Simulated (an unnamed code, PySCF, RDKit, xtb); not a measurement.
**CH7GeNSi: a search for the lowest isomer**

Given the formula CH7GeNSi and nothing else, which arrangement of the atoms is the most stable in the gas at 298.15 K, and what are its properties?

Plan: many cheap relaxations first (GFN2-xTB), then density-functional screening, relaxation at PBE0-D3(BJ)/pcseg-1, vibrations and a final energy. The numbers are computed, not measured.

7 further runs of the same task are left out: 7 set aside as unsound or not needed.

## Step 1: Possible bonding patterns

All bonding patterns within simple valence rules are listed by program: one Lewis structure each, at most two rings and one unusual centre or charged pair. O–O, O–halogen and N–halogen bonds and N–N–N chains are not drawn. That gives 72 candidates.

c037 C[SiH2][GeH]=[NH]; c062 [NH2][Ge@@H]1[CH2][SiH2]1; c064 C/[SiH]=[N]\[GeH3]; c068 [SiH3]C[N]=[GeH2]; c078 [CH3][Ge@@H]1[NH][SiH2]1; c097 [CH2]=[GeH][NH][SiH3]; c098 [NH]=[GeH][CH2][SiH3]; c103 C/[SiH]=[N]/[GeH3]; c133 N/[CH]=[GeH]/[SiH3]; c181 N/C=[SiH]\[GeH3]; c192 [GeH3][Si@@H]1CN1; c205 C[Si@@H]1[NH][GeH2]1; c214 N=[C]([SiH3])[GeH3]; c217 C1[NH][GeH2][SiH2]1; c218 [CH2]1[SiH2][NH][GeH2]1; c231 N/[SiH]=[CH]\[GeH3]; c275 C[Si](=N)[GeH3]; c284 C=[SiH][GeH2][NH2]; c289 C[Si](N)=[GeH2]; c301 N/[CH]=[GeH]\[SiH3]; c303 N[SiH2][CH]=[GeH2]; c308 [SiH3][C@@H]1[NH][GeH2]1; c315 C=[SiH][NH][GeH3]; c319 C[N@]1[SiH2][GeH2]1; c320 CN[SiH]=[GeH2]; c329 [NH2]/[GeH]=[CH]/[SiH3]; c348 [SiH3][N@]1[CH2][GeH2]1; c354 [NH2][GeH2][CH]=[SiH2]; c372 N/[SiH]=[CH]/[GeH3]; c373 N=C[SiH2][GeH3]; c403 [CH3]/[GeH]=[N]/[SiH3]; c421 [SiH3]/N=[CH]\[GeH3]; c444 [CH3]/[GeH]=[SiH]\N; c452 N=[SiH][CH2][GeH3]; c489 [SiH3][Ge@@H]1[CH2][NH]1; c498 C=N[SiH2][GeH3]; c513 [SiH3]/C=[N]\[GeH3]; c519 N=[CH][GeH2][SiH3]; c520 N/C=[SiH]/[GeH3]; c537 [SiH2]=C[NH][GeH3]; and 32 more.

Candidates are built by distance geometry, with a force field where one applies, in up to four conformers (letters a to d). 6 starts with atoms placed at random are added, to find patterns that the rules miss.

## Step 2: First filter: tight binding

All 102 starts are relaxed the same way. One of them, c421a (enumerated, embedded by distance geometry and UFF), in full:

The input, start.xyz:

```xyz
11
c421a
C      0.134223    -0.247574     2.496965
Ge     1.018117    -1.866779     3.265310
N      0.345118     0.165662     1.374355
Si     1.503581    -0.462037     0.140111
H      1.466809     0.363941    -1.083137
H      1.106915    -1.859006    -0.192359
H      2.838517    -0.464771     0.690880
H     -0.593937     0.176619     3.139942
H      0.494826    -2.139838     4.641749
H      2.536117    -1.608434     3.290128
H      0.712595    -3.091073     2.334946
```

The run is started by

```console
$ xtb start.xyz --gfn 2 --opt
```

Log (excerpt; [...] marks lines left out):

```text
* xtb version 6.7.1
[...]
          :  # basis functions                  35          :
[...]
          :  # electrons                        24          :
[...]
          :  Hamiltonian                  GFN2-xTB          :
[...]
          :  net charge                          0          :
          :  unpaired electrons                  0          :
[...]
   *** convergence criteria satisfied after 13 iterations ***
[...]
   *** GEOMETRY OPTIMIZATION CONVERGED AFTER 11 ITERATIONS ***
[...]
   *** convergence criteria satisfied after 3 iterations ***
[...]
         ::                     SUMMARY                     ::
         :::::::::::::::::::::::::::::::::::::::::::::::::::::
         :: total energy             -12.256711898550 Eh    ::
         :: gradient norm              0.000696954012 Eh/a0 ::
         :: HOMO-LUMO gap              2.058359548746 eV    ::
         ::.................................................::
         :: SCC energy               -12.390844737573 Eh    ::
         :: -> isotropic ES            0.018395806633 Eh    ::
         :: -> anisotropic ES          0.003897464228 Eh    ::
         :: -> anisotropic XC          0.010473154133 Eh    ::
         :: -> dispersion             -0.007083692833 Eh    ::
         :: repulsion energy           0.134132839023 Eh    ::
         :: add. restraining           0.000000000000 Eh    ::
         :: total charge              -0.000000000000 e     ::
         :::::::::::::::::::::::::::::::::::::::::::::::::::::
[...]
        12        2.0000           -0.3599091              -9.7936 (HOMO)
        13                         -0.2842658              -7.7353 (LUMO)
[...]
          | TOTAL ENERGY              -12.256711898550 Eh   |
          | GRADIENT NORM               0.000696954012 Eh/α |
          | HOMO-LUMO GAP               2.058359548746 eV   |
           -------------------------------------------------
[...]
```

## Step 3: Distinct minima at GFN2-xTB

88 of the 102 relaxations converged; 4 ended on a minimum already found. 84 distinct structures remain, the lowest 22 here:

```csv
label,start,SMILES after,spin,energy (kcal/mol),note
c963a,drawn,[CH3][Ge][NH][SiH3] ‡,singlet,0.0,bonds changed
c767a,drawn,[CH3][SiH2][N][Ge].[H][H] ‡,singlet,20.0,fell apart
c098a,drawn,[CH3][SiH3].[NH][Ge] ‡,singlet,20.9,fell apart
c654b,drawn,[CH3][NH][Ge][SiH3] ‡,singlet,21.4,bonds changed
c970a,drawn,[CH3][NH]1[SiH2][GeH]1 ‡,singlet,23.3,bonds changed
c802a,drawn,[SiH3][NH][CH2][GeH] ‡,singlet,24.0,bonds changed
c037b,drawn,[CH3][SiH2][Ge][NH2] ‡,singlet,24.5,bonds changed
c489a,drawn,[SiH3][NH][CH2][GeH] ‡,singlet,24.6,bonds changed
c998a,drawn,[CH3][SiH2][Ge][NH2] ‡,singlet,24.7,bonds changed
c062a,drawn,[CH2]1[SiH2][NH2][GeH]1 ‡,singlet,24.8,bonds changed
c989,random,[NH2][SiH2][CH2][GeH] ‡,singlet,27.9,
c761a,drawn,[CH3][GeH2][N]=[SiH2],singlet,28.1,
c605a,drawn,[CH3][NH][SiH2][GeH] ‡,singlet,28.6,bonds changed
c761b,drawn,[CH3][GeH2][N]=[SiH2],singlet,28.7,
c103a,drawn,C/[SiH]=[N]/[GeH3],singlet,30.7,
c218a,drawn,[CH2]1[SiH2][NH][GeH2]1 ‡,singlet,31.0,
c633a,drawn,C/N=[SiH]/[GeH3],singlet,31.2,
c064a,drawn,C/[SiH]=[N]\[GeH3],singlet,31.5,
c782a,drawn,[CH2]1N[SiH2][GeH2]1,singlet,32.4,
c289a,drawn,[CH3][SiH]([NH2])[GeH] ‡,singlet,32.7,bonds changed
c873a,drawn,C/N=[SiH]\[GeH3],singlet,33.7,
c689b,drawn,[CH3][GeH2][SiH]=N,singlet,34.2,
```

‡ marks the bonded skeleton alone, with all bonds drawn single: no Lewis structure was assigned that passes a check against the bond lengths.

## Step 4: Screening with a density functional

A choice of the minima (the low ones first, few conformers of a pattern, up to a cap) and the lowest that fell apart get a single point at r2SCAN-D4/def2-SVP on the tight-binding geometry, and one at HF/STO-3G for comparison. The lowest singlets are also tried as triplets at the same geometry (label ending in t). The first, c963a:

The input, input.yaml:

```yaml
crystal:
  periodic: [false, false, false]
  atoms:
    - {symbol: C, position_ang: [0.205216, 0.014821, 0.483807]}
    - {symbol: Ge, position_ang: [0.894971, 0.925788, 2.161289]}
    - {symbol: "N", position_ang: [1.553771, -0.585581, 2.978943]}
    - {symbol: Si, position_ang: [1.626306, -2.279122, 2.596094]}
    - {symbol: H, position_ang: [-0.311381, 0.712036, -0.175904]}
    - {symbol: H, position_ang: [-0.486211, -0.787653, 0.736077]}
    - {symbol: H, position_ang: [1.031105, -0.423910, -0.074765]}
    - {symbol: H, position_ang: [1.972396, -0.382544, 3.876267]}
    - {symbol: H, position_ang: [0.267714, -2.826157, 2.511147]}
    - {symbol: H, position_ang: [2.365022, -2.917202, 3.690654]}
    - {symbol: H, position_ang: [2.327490, -2.466002, 1.322563]}
basis:
  gaussian:
    orbitals: def2-SVP
hamiltonian:
  xc: r2scan
  dispersion: d4
scf:
  lower_state_search: off
```

The run is started by

```console
$ dft run input.yaml --threads 2 --pin off --max-ram 4350MiB --events-out events.jsonl --progress --plain --runs-dir runs
```

Log (excerpt; [...] marks lines left out):

```text
Warning: RAYON_NUM_THREADS=2 ignored (pool sized by the plan → 2); use --threads N
Functional definition: r2SCAN
  name "r2SCAN"
[...]
1283 factors; their error is unknown
[...]
mean field -67023.33843820 eV, -2463.0622575533 hartree, gradient 4.9e-6 eV, S^2 0.000000; 0 other end points of the search recorded, 0 dependent functions left out
reference -67023.33844900 eV, -2463.0622579502 hartree; 33, 33 occupied and 80, 80 virtual orbitals, 1283 factors
Total energy: -67023.40218418 eV, -2463.0646001750 hartree
Checks for a lower state left out: stability, starts, cluster_reference, orbital_swaps, neighbouring_geometries, increment
```

It took 2.3 s on 2 threads of Arm Neoverse V1, shared host.

Relative energies in kcal/mol, each column from its lowest structure that stays in one piece:

```csv
label,SMILES,spin,GFN2-xTB,HF/STO-3G,r2SCAN-D4/def2-SVP
c963a,[CH3][Ge][NH][SiH3] ‡,singlet,0.0,0.0,0.0
c062a,[CH2]1[SiH2][NH2][GeH]1 ‡,singlet,24.8,13.7,4.0
c998a,[CH3][SiH2][Ge][NH2] ‡,singlet,24.7,7.0,5.9
c037b,[CH3][SiH2][Ge][NH2] ‡,singlet,24.5,6.8,6.0
c767a,[CH3][SiH2][N][Ge].[H][H] ‡,singlet,20.0,32.1,16.8
c654b,[CH3][NH][Ge][SiH3] ‡,singlet,21.4,17.8,18.8
c970a,[CH3][NH]1[SiH2][GeH]1 ‡,singlet,23.3,31.9,19.0
c989,[NH2][SiH2][CH2][GeH] ‡,singlet,27.9,39.2,19.6
c761b,[CH3][GeH2][N]=[SiH2],singlet,28.7,41.0,28.2
c761a,[CH3][GeH2][N]=[SiH2],singlet,28.1,40.2,28.6
c605a,[CH3][NH][SiH2][GeH] ‡,singlet,28.6,48.7,38.5
c802a,[SiH3][NH][CH2][GeH] ‡,singlet,24.0,54.7,42.8
c489a,[SiH3][NH][CH2][GeH] ‡,singlet,24.6,55.4,43.6
c998at,[CH3][SiH2][Ge][NH2] ‡,triplet,–,–,52.0
c963at,[CH3][Ge][NH][SiH3] ‡,triplet,–,–,52.6
c062at,[CH2]1[SiH2][NH2][GeH]1 ‡,triplet,–,–,70.1
```

‡ marks the bonded skeleton alone, with all bonds drawn single: no Lewis structure was assigned that passes a check against the bond lengths.

## Step 5: Relaxing the best candidates

6 candidates are relaxed at PBE0-D3(BJ)/pcseg-1 (chosen among the lowest in one piece). The first, c963a:

Changes to input.yaml since step 4:

```diff
@@ -1 +1,4 @@
+basis:
+  gaussian:
+    orbitals: pcseg-1.json
 crystal:
@@ -5,3 +8,3 @@
     - {symbol: Ge, position_ang: [0.894971, 0.925788, 2.161289]}
-    - {symbol: "N", position_ang: [1.553771, -0.585581, 2.978943]}
+    - {symbol: N, position_ang: [1.553771, -0.585581, 2.978943]}
     - {symbol: Si, position_ang: [1.626306, -2.279122, 2.596094]}
@@ -14,9 +17,8 @@
     - {symbol: H, position_ang: [2.327490, -2.466002, 1.322563]}
-basis:
-  gaussian:
-    orbitals: def2-SVP
 hamiltonian:
-  xc: r2scan
-  dispersion: d4
+  xc: pbe0
+  dispersion: d3bj
 scf:
   lower_state_search: off
+relax:
+  f_tol: 0.003
```

The basis set pcseg-1 is read from a file made from the Basis Set Exchange's data (not shown).

The run is started by

```console
$ dft run input.yaml --threads 2 --pin off --max-ram 4350MiB --events-out events.jsonl --progress --plain --runs-dir runs
```

Log (excerpt; [...] marks lines left out):

```text
Warning: RAYON_NUM_THREADS=2 ignored (pool sized by the plan → 2); use --threads N
[...]
Functional definition: PBE0
  name "PBE0"
[...]
1150 factors; integrals over basis functions are off by at most 2.4e-4 eV
[...]
mean field -67016.31682539 eV, -2462.8042180419 hartree, gradient 4.0e-6 eV, S^2 0.000000; 0 other end points of the search recorded, 0 dependent functions left out
[...]
Atom 7 at     2.002218    -0.319499     3.908121 Å, force    -0.000314    -0.000848     0.000034 eV/Å
Atom 8 at     0.255220    -2.794582     2.383395 Å, force     0.000470     0.000487     0.000206 eV/Å
Atom 9 at     2.311900    -2.978343     3.662435 Å, force    -0.000684     0.000105    -0.000745 eV/Å
Atom 10 at     2.374685    -2.445361     1.293776 Å, force    -0.000726     0.000422    -0.000057 eV/Å
Dipole moment:     0.031562    -0.049689     0.044844 e Å
Checks for a lower state left out: stability, starts, cluster_reference, orbital_swaps, neighbouring_geometries, increment
```

It took 30 s on 2 threads of Arm Neoverse V1, shared host.

Energy change by step (eV): 0.0000, -0.0522, -0.0584, -0.0600, -0.0606, -0.0609, -0.0610, -0.0610, -0.0610, -0.0610, -0.0610.

After the run. Bond lengths: C1–Ge2 2.006 Å, Ge2–N3 1.864 Å, N3–Si4 1.751 Å, C1–H5 1.096 Å, C1–H6 1.100 Å, C1–H7 1.100 Å, N3–H8 1.017 Å, Si4–H9 1.493 Å, Si4–H10 1.493 Å, Si4–H11 1.493 Å. Some angles: C1–Ge2–N3 96.5°, Ge2–N3–Si4 131.8°, Ge2–C1–H5 110.5°, Ge2–C1–H6 111.2°, Ge2–C1–H7 111.1°, Ge2–N3–H8 113.4°, Si4–N3–H8 114.8°, N3–Si4–H9 111.7°, N3–Si4–H10 108.1°, N3–Si4–H11 111.7°.

## Step 6: The relaxed candidates

```csv
label,spin,r2SCAN-D4/def2-SVP (kcal/mol),"PBE0-D3(BJ)/pcseg-1, relaxed (kcal/mol)",time,note
c963a,singlet,0.0,0.0,30 s,
c062a,singlet,4.0,1.9,31 s,
c037b,singlet,6.0,2.8,70 s,same minimum as c998a
c998a,singlet,5.9,2.8,73 s,
c970a,singlet,19.0,16.4,36 s,
c654b,singlet,18.8,16.6,22 s,
```

c963a: Bond lengths: C1–Ge2 2.006 Å, Ge2–N3 1.864 Å, N3–Si4 1.751 Å, C1–H5 1.096 Å, C1–H6 1.100 Å, C1–H7 1.100 Å, N3–H8 1.017 Å, Si4–H9 1.493 Å, Si4–H10 1.493 Å, Si4–H11 1.493 Å. Some angles: C1–Ge2–N3 96.5°, Ge2–N3–Si4 131.8°, Ge2–C1–H5 110.5°, Ge2–C1–H6 111.2°, Ge2–C1–H7 111.1°, Ge2–N3–H8 113.4°, Si4–N3–H8 114.8°, N3–Si4–H9 111.7°, N3–Si4–H10 108.1°, N3–Si4–H11 111.7°.

c062a: Bond lengths: C1–Ge2 2.093 Å, Ge2–N3 2.252 Å, C1–Si4 1.835 Å, N3–Si4 1.824 Å, N3–H5 1.019 Å, N3–H6 1.018 Å, Ge2–H7 1.604 Å, C1–H8 1.096 Å, C1–H9 1.096 Å, Si4–H10 1.497 Å, Si4–H11 1.488 Å. Some angles: C1–Ge2–N3 78.0°, Ge2–C1–Si4 92.6°, Ge2–N3–Si4 87.9°, C1–Si4–N3 96.9°, C1–Ge2–H7 91.9°, N3–Ge2–H7 84.9°, Ge2–C1–H8 111.1°, Ge2–C1–H9 113.1°, Si4–C1–H8 115.1°, Si4–C1–H9 114.9°.

c037b: Bond lengths: Ge2–N3 1.836 Å, C1–Si4 1.891 Å, Ge2–Si4 2.473 Å, C1–H5 1.097 Å, C1–H6 1.097 Å, C1–H7 1.097 Å, Si4–H8 1.502 Å, Si4–H9 1.505 Å, N3–H10 1.015 Å, N3–H11 1.015 Å. Some angles: N3–Ge2–Si4 92.8°, C1–Si4–Ge2 112.8°, Ge2–N3–H10 126.3°, Ge2–N3–H11 121.6°, C1–Si4–H8 108.4°, C1–Si4–H9 109.2°, Ge2–Si4–H8 109.1°, Ge2–Si4–H9 110.6°, Si4–C1–H5 110.8°, Si4–C1–H6 111.0°.

c998a: Bond lengths: Ge2–N3 1.836 Å, C1–Si4 1.891 Å, Ge2–Si4 2.473 Å, C1–H5 1.097 Å, C1–H6 1.097 Å, C1–H7 1.097 Å, Si4–H8 1.502 Å, Si4–H9 1.505 Å, N3–H10 1.015 Å, N3–H11 1.015 Å. Some angles: N3–Ge2–Si4 92.8°, C1–Si4–Ge2 112.8°, Ge2–N3–H10 126.3°, Ge2–N3–H11 121.6°, C1–Si4–H8 108.4°, C1–Si4–H9 109.2°, Ge2–Si4–H8 109.1°, Ge2–Si4–H9 110.6°, Si4–C1–H5 111.1°, Si4–C1–H6 111.0°.

## Step 7: Are they minima? Harmonic frequencies

The lowest few in one piece go on as finalists (c970a, c654b drop out). Harmonic vibrations at PBE0-D3(BJ)/pcseg-1 test each finalist and give the zero-point energy and the thermal terms. The first, c963a:

The input, input.yaml:

```yaml
crystal:
  periodic: [false, false, false]
  atoms:
    - {symbol: C, position_ang: [0.204470, -0.022528, 0.522159]}
    - {symbol: Ge, position_ang: [0.877956, 0.955006, 2.139508]}
    - {symbol: "N", position_ang: [1.574784, -0.537632, 3.011827]}
    - {symbol: Si, position_ang: [1.625507, -2.230888, 2.567395]}
    - {symbol: H, position_ang: [-0.274038, 0.674283, -0.176232]}
    - {symbol: H, position_ang: [-0.533310, -0.789504, 0.800482]}
    - {symbol: H, position_ang: [1.027007, -0.526478, -0.006694]}
    - {symbol: H, position_ang: [2.002218, -0.319499, 3.908121]}
    - {symbol: H, position_ang: [0.255220, -2.794582, 2.383395]}
    - {symbol: H, position_ang: [2.311900, -2.978343, 3.662435]}
    - {symbol: H, position_ang: [2.374685, -2.445361, 1.293776]}
basis:
  gaussian: {orbitals: pcseg-1.json}
hamiltonian: {xc: {name: PBE0}, dispersion: d3bj}
scf: {lower_state_search: off}
phonons: {}
```

The basis set pcseg-1 is read from a file made from the Basis Set Exchange's data (not shown).

The run is started by

```console
$ dft run input.yaml --threads 2 --pin off --max-ram 4350MiB --events-out events.jsonl --progress --plain --runs-dir runs
```

Log (excerpt; [...] marks lines left out):

```text
Warning: RAYON_NUM_THREADS=2 ignored (pool sized by the plan → 2); use --threads N
[... 2 set-up lines as earlier in the session ...]
[...]
1150 factors; integrals over basis functions are off by at most 2.4e-4 eV
[...]
mean field -67016.37641887 eV, -2462.8064080622 hartree, gradient 3.8e-6 eV, S^2 0.000000; 0 other end points of the search recorded, 0 dependent functions left out
[...]
Atom 10 at     2.374685    -2.445361     1.293776 Å, force    -0.000778     0.000491    -0.000087 eV/Å
Dipole moment:     0.031558    -0.049682     0.044838 e Å
Vibrations: 71.16 132.01 139.39 155.64 248.56 516.17 522.74 536.20 644.97 712.30 716.54 781.50 867.91 940.84 956.74 977.35 1187.10 1233.25 1433.57 1446.88 2238.04 2244.46 2247.93 3040.30 3137.26 3162.48 3593.66 cm⁻¹, zero-point energy 2.100599 eV
Checks for a lower state left out: stability, starts, cluster_reference, orbital_swaps, neighbouring_geometries, increment
```

Run time: 2.5 min. Hardware: 2 threads of Arm Neoverse V1, shared host.

## Step 8: Zero-point energy and free-energy terms

At 298.15 K and 1 atm, ideal gas, rigid rotor and harmonic oscillator:

```csv
label,SMILES,spin,point group,lowest mode (cm⁻¹),zero-point (kcal/mol),G − E (kcal/mol)
c963a,[CH3][Ge][NH][SiH3] ‡,singlet,Cs,71,48.4,28.2
c062a,[CH2]1[SiH2][NH2][GeH]1 ‡,singlet,C1,118,49.5,30.2
c998a,[CH3][SiH2][Ge][NH2] ‡,singlet,C1,36,50.2,29.1
```

Chiral structures get −RT ln 2 for their mirror image.

‡ marks the bonded skeleton alone, with all bonds drawn single: no Lewis structure was assigned that passes a check against the bond lengths.

## Step 9: The final energy

Each finalist gets a single point at CCSD(T)/def2-SVP + MP2/def2-TZVPP - MP2/def2-SVP.

c963a, CCSD(T)/def2-SVP:

Changes to input.yaml since step 7:

```diff
@@ -1 +1,4 @@
+basis:
+  gaussian:
+    orbitals: def2-SVP
 crystal:
@@ -5,3 +8,3 @@
     - {symbol: Ge, position_ang: [0.877956, 0.955006, 2.139508]}
-    - {symbol: "N", position_ang: [1.574784, -0.537632, 3.011827]}
+    - {symbol: N, position_ang: [1.574784, -0.537632, 3.011827]}
     - {symbol: Si, position_ang: [1.625507, -2.230888, 2.567395]}
@@ -14,6 +17,4 @@
     - {symbol: H, position_ang: [2.374685, -2.445361, 1.293776]}
-basis:
-  gaussian: {orbitals: pcseg-1.json}
-hamiltonian: {xc: {name: PBE0}, dispersion: d3bj}
-scf: {lower_state_search: off}
-phonons: {}
+correlation:
+  method: ccsd_t
+  frozen_orbitals: {H: 0, "N": 1, C: 1, Ge: 9, Si: 5}
```

The run is started by

```console
$ dft run input.yaml --threads 2 --pin off --max-ram 4350MiB --events-out events.jsonl --progress --plain --runs-dir runs
```

Log (excerpt; [...] marks lines left out):

```text
Warning: RAYON_NUM_THREADS=2 ignored (pool sized by the plan → 2); use --threads N
Functional definition: HF
  name "HF"
[...]
1134 factors; integrals over basis functions are off by at most 1.2e-3 eV
[...]
mean field -66947.75857679 eV, -2460.2847488763 hartree, gradient 2.1e-6 eV, S^2 0.000000; 0 other end points of the search recorded, 0 dependent functions left out
16 core orbitals not correlated: weight in the atoms' cores, before any rotation towards them, 1.000 or more for the frozen orbitals, at most 0.000 for the correlated occupied ones
reference -66947.75857679 eV, -2460.2847488763 hartree; 17, 17 occupied and 80, 80 virtual orbitals, 1134 factors
second order -17.19825305 eV of doubles, -0.00000000 eV of singles
cycle   1  -17.70885267 eV  change   -5.1e-1 eV  update   1.1e-1
[...]
cycle   9  -18.41602141 eV  change    2.1e-6 eV  update   3.9e-5
perturbative correction -0.56524829 eV, -0.0207724915 hartree
Total energy: -66966.73984649 eV, -2460.9822976718 hartree
```

Wall time 13 s (2 threads of Arm Neoverse V1, shared host).

## Step 10: c963a at MP2/def2-TZVPP

Changes to input.yaml since step 9:

```diff
@@ -1,4 +1 @@
-basis:
-  gaussian:
-    orbitals: def2-SVP
 crystal:
@@ -17,4 +14,7 @@
     - {symbol: H, position_ang: [2.374685, -2.445361, 1.293776]}
+basis:
+  gaussian:
+    orbitals: def2-TZVPP
 correlation:
-  method: ccsd_t
+  method: mp2
   frozen_orbitals: {H: 0, "N": 1, C: 1, Ge: 9, Si: 5}
```

The run is started by

```console
$ dft run input.yaml --threads 2 --pin off --max-ram 4350MiB --events-out events.jsonl --progress --plain --runs-dir runs
```

Log (excerpt; [...] marks lines left out):

```text
Warning: RAYON_NUM_THREADS=2 ignored (pool sized by the plan → 2); use --threads N
[... 2 set-up lines as earlier in the session ...]
[...]
1472 factors; integrals over basis functions are off by at most 1.1e-3 eV
[...]
mean field -66960.85161144 eV, -2460.7659090249 hartree, gradient 4.5e-6 eV, S^2 0.000000; 0 other end points of the search recorded, 0 dependent functions left out
16 core orbitals not correlated: weight in the atoms' cores, before any rotation towards them, 1.000 or more for the frozen orbitals, at most 0.000 for the correlated occupied ones
reference -66960.85161144 eV, -2460.7659090249 hartree; 17, 17 occupied and 217, 217 virtual orbitals, 1472 factors
second order -20.58403022 eV of doubles, -0.00000000 eV of singles
Total energy: -66981.43564165 eV, -2461.5223581830 hartree
```

It took 7.2 s on 2 threads of Arm Neoverse V1, shared host; peak memory 0.63 GiB.

## Step 11: c062a at CCSD(T)/def2-SVP

The input, input.yaml:

```yaml
crystal:
  periodic: [false, false, false]
  atoms:
    - {symbol: C, position_ang: [0.730013, 0.369729, 2.094010]}
    - {symbol: Ge, position_ang: [1.628438, -0.785727, 3.589873]}
    - {symbol: N, position_ang: [1.914061, -2.076851, 1.766701]}
    - {symbol: Si, position_ang: [0.672717, -1.041112, 0.921980]}
    - {symbol: H, position_ang: [2.870259, -2.019266, 1.420432]}
    - {symbol: H, position_ang: [1.692955, -3.061952, 1.898531]}
    - {symbol: H, position_ang: [0.288968, -1.639765, 3.809105]}
    - {symbol: H, position_ang: [1.380739, 1.199101, 1.792782]}
    - {symbol: H, position_ang: [-0.249074, 0.765901, 2.387417]}
    - {symbol: H, position_ang: [1.110776, -0.849717, -0.497114]}
    - {symbol: H, position_ang: [-0.585803, -1.834324, 0.954905]}
basis:
  gaussian:
    orbitals: def2-SVP
correlation:
  method: ccsd_t
  frozen_orbitals: {H: 0, "N": 1, C: 1, Ge: 9, Si: 5}
```

The run is started by

```console
$ dft run input.yaml --threads 2 --pin off --max-ram 4350MiB --events-out events.jsonl --progress --plain --runs-dir runs
```

Log (excerpt; [...] marks lines left out):

```text
Warning: RAYON_NUM_THREADS=2 ignored (pool sized by the plan → 2); use --threads N
[... 2 set-up lines as earlier in the session ...]
[...]
1134 factors; integrals over basis functions are off by at most 1.4e-3 eV
[...]
mean field -66947.35550137 eV, -2460.2699361281 hartree, gradient 1.3e-6 eV, S^2 0.000000; 0 other end points of the search recorded, 0 dependent functions left out
16 core orbitals not correlated: weight in the atoms' cores, before any rotation towards them, 1.000 or more for the frozen orbitals, at most 0.000 for the correlated occupied ones
reference -66947.35550137 eV, -2460.2699361281 hartree; 17, 17 occupied and 80, 80 virtual orbitals, 1134 factors
second order -17.35562551 eV of doubles, -0.00000000 eV of singles
cycle   1  -17.86915210 eV  change   -5.1e-1 eV  update   1.0e-1
[...]
cycle   9  -18.52983080 eV  change    1.9e-6 eV  update   2.1e-5
perturbative correction -0.57735695 eV, -0.0212174764 hartree
Total energy: -66966.46268912 eV, -2460.9721123263 hartree
```

Run time: 13 s. Hardware: 2 threads of Arm Neoverse V1, shared host.

[end of part 1 of 2]
